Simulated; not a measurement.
# BeZn2Se3: the cost of one run

Program: an electronic-structure code. Level of theory: DFT PBE, scalar-relativistic, plane waves, PAW. These are calculated values, not measurements.

## Step 1: The system as given

The structure is hexagonal, space group P6_3mc (No. 186). Conventional cell: a = 3.845 Å, b = 3.845 Å, c = 18.958 Å, α = 90.00°, β = 90.00°, γ = 120.00°. Be (site symmetry 3m) is surrounded by 4 Se at 2.36 Å. Around Zn (site symmetry 3m) lie 4 Se at 2.36 Å. Around Se (site symmetry 3m) lie 3 Zn at 2.36 Å and 1 Be at 2.36 Å. Se (site symmetry 3m) is surrounded by 3 Be at 2.36 Å and 1 Zn at 2.36 Å. Around Se (site symmetry 3m) lie 4 Zn at 2.36 Å.

As a file:

```xyz
12
Lattice="3.8445 0.0000 0.0000 -1.9223 3.3295 0.0000 0.0000 0.0000 18.9576" Properties=species:S:1:pos:R:3 pbc="T T T"
Be    0.0000    2.2196    0.0033
Be    1.9223    1.1098    9.4821
Zn    0.0000    2.2196    6.3225
Zn    0.0000    2.2196   12.6417
Zn    1.9223    1.1098    3.1629
Zn    1.9223    1.1098   15.8013
Se    0.0000    2.2196    2.3664
Se    0.0000    2.2196    8.6856
Se    0.0000    2.2196   15.0048
Se    1.9223    1.1098    5.5260
Se    1.9223    1.1098   11.8452
Se    1.9223    1.1098   18.1644
```

The start is an ordering of an alloy on its end members' structure types: elements ordered on the sites of the ZnSe type, Be/Zn on Zn (P6_3mc, No. 186).

## Step 2: Probe: one point on a coarse mesh

input.yaml

```yaml
crystal:
  lattice:
    - [3.84452973, 0.0, 0.0]
    - [-1.92226486, 3.32946041, 0.0]
    - [0.0, 0.0, 18.9576182]
  atoms:
    - { symbol: Be, position: [0.33333333, 0.66666667, 0.00017352] }
    - { symbol: Be, position: [0.66666667, 0.33333333, 0.50017352] }
    - { symbol: Zn, position: [0.33333333, 0.66666667, 0.33350685] }
    - { symbol: Zn, position: [0.33333333, 0.66666667, 0.66684019] }
    - { symbol: Zn, position: [0.66666667, 0.33333333, 0.16684019] }
    - { symbol: Zn, position: [0.66666667, 0.33333333, 0.83350685] }
    - { symbol: Se, position: [0.33333333, 0.66666667, 0.12482648] }
    - { symbol: Se, position: [0.33333333, 0.66666667, 0.45815981] }
    - { symbol: Se, position: [0.33333333, 0.66666667, 0.79149315] }
    - { symbol: Se, position: [0.66666667, 0.33333333, 0.29149315] }
    - { symbol: Se, position: [0.66666667, 0.33333333, 0.62482648] }
    - { symbol: Se, position: [0.66666667, 0.33333333, 0.95815981] }
basis:
  ecutwfc: 420
kpoints:
  mp_grid: { grid: [6, 6, 1] }
hamiltonian:
  xc: pbe
scf:
  occupations: { method: gaussian, width: 0.1 }
  lower_state_search: "off"
output:
  forces: true
  stress: true
  eigenvalues: true
```

Command:

```console
> dft run input.yaml --threads 1 --pin off --max-ram 2560MiB --backend cpu --events-out ev --progress --plain --runs-dir out
```

**Question.** How long does this run take on 1 thread of Arm Neoverse V2, shared host, and how much memory does it need?

About 13 s, with a peak of 0.48 GiB.
